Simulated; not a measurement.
# CH10OSi2: the cost of one run

Computed with an electronic-structure code, Gaussian basis. Level: PBE0-D4, def2-SVP first, then def2-TZVP.

152 further runs of the same task are left out: 152 set aside as unsound or not needed.

**1. The starting structure**

The guess: 14 atoms, charge 0, spin multiplicity 1.

Atoms are counted from 1 here; the program's logs count them from 0.

Bond lengths: Si1–H3 1.454 Å, Si1–H4 1.488 Å, Si1–H5 1.453 Å, C2–H6 1.353 Å, C2–H9 1.085 Å, C2–H10 1.085 Å, C2–H11 1.100 Å, H6–O7 1.230 Å, O7–Si8 1.608 Å, Si8–H12 1.469 Å, Si8–H13 1.466 Å, Si8–H14 1.463 Å. Angles: H3–Si1–H4 101.4°, H3–Si1–H5 126.0°, H4–Si1–H5 101.5°, H6–C2–H9 124.1°, H6–C2–H10 125.1°, H6–C2–H11 76.8°, H9–C2–H10 108.8°, H9–C2–H11 105.0°, H10–C2–H11 104.8°, C2–H6–O7 158.3°, H6–O7–Si8 133.4°, O7–Si8–H12 105.7°, O7–Si8–H13 109.3°, O7–Si8–H14 109.6°, H12–Si8–H13 110.2°, H12–Si8–H14 111.0°, H13–Si8–H14 110.9°.

Coordinates:

```mol
CH10OSi2
  3D, bonds by distance, orders not assigned

 14 12  0  0  0  0  0  0  0  0999 V2000
   -1.2945    0.2768    0.7489 Si  0  0
   -0.3709   -1.6373    0.5699 C   0  0
   -1.9922    0.7134   -0.4493 H   0  0
   -2.4079   -0.3177    1.5374 H   0  0
   -0.6690    1.1412    1.7359 H   0  0
    0.2300   -0.5692   -0.0033 H   0  0
    0.4039    0.6020   -0.3373 O   0  0
    1.5198    1.3428   -1.2268 Si  0  0
   -1.1928   -2.1862    0.1216 H   0  0
   -0.3117   -1.8954    1.6225 H   0  0
    0.5368   -2.0691    0.1227 H   0  0
    2.6834    0.4458   -1.2307 H   0  0
    1.0122    1.5210   -2.5904 H   0  0
    1.8530    2.6320   -0.6209 H   0  0
  1  3  8  0
  1  4  8  0
  1  5  8  0
  2  6  8  0
  2  9  8  0
  2 10  8  0
  2 11  8  0
  6  7  8  0
  7  8  8  0
  8 12  8  0
  8 13  8  0
  8 14  8  0
M  END
```

Distances that are to change: Si1–O7 2.04 Å, C2–H6 1.35 Å, Si1–C2 2.13 Å, H6–O7 1.23 Å.

**2. Constrained relaxation of the guess**

The input, hold/in.yaml:

```yaml
crystal:
  periodic: [false, false, false]
  atoms:
    - {symbol: Si, position_ang: [-1.294500, 0.276800, 0.748900]}
    - {symbol: C, position_ang: [-0.370900, -1.637300, 0.569900]}
    - {symbol: H, position_ang: [-1.992200, 0.713400, -0.449300]}
    - {symbol: H, position_ang: [-2.407900, -0.317700, 1.537400]}
    - {symbol: H, position_ang: [-0.669000, 1.141200, 1.735900]}
    - {symbol: H, position_ang: [0.230000, -0.569200, -0.003300]}
    - {symbol: O, position_ang: [0.403900, 0.602000, -0.337300]}
    - {symbol: Si, position_ang: [1.519800, 1.342800, -1.226800]}
    - {symbol: H, position_ang: [-1.192800, -2.186200, 0.121600]}
    - {symbol: H, position_ang: [-0.311700, -1.895400, 1.622500]}
    - {symbol: H, position_ang: [0.536800, -2.069100, 0.122700]}
    - {symbol: H, position_ang: [2.683400, 0.445800, -1.230700]}
    - {symbol: H, position_ang: [1.012200, 1.521000, -2.590400]}
    - {symbol: H, position_ang: [1.853000, 2.632000, -0.620900]}
basis:
  gaussian: {orbitals: def2-SVP}
hamiltonian: {xc: pbe0, dispersion: d4}
relax: {f_tol: 0.04, max_steps: 150, escape_saddle: false, constraints: [{distance: [0, 6]}, {distance: [1, 5]}, {distance: [0, 1]}, {distance: [5, 6]}]}
```

Run with:

```sh
> dft run in.yaml --threads 8 --pin off --events-out ev --progress --plain --max-ram 19148MiB
```

**Question.** How long does this run take on 8 threads of Arm Neoverse V1, shared host?

About 15 s.
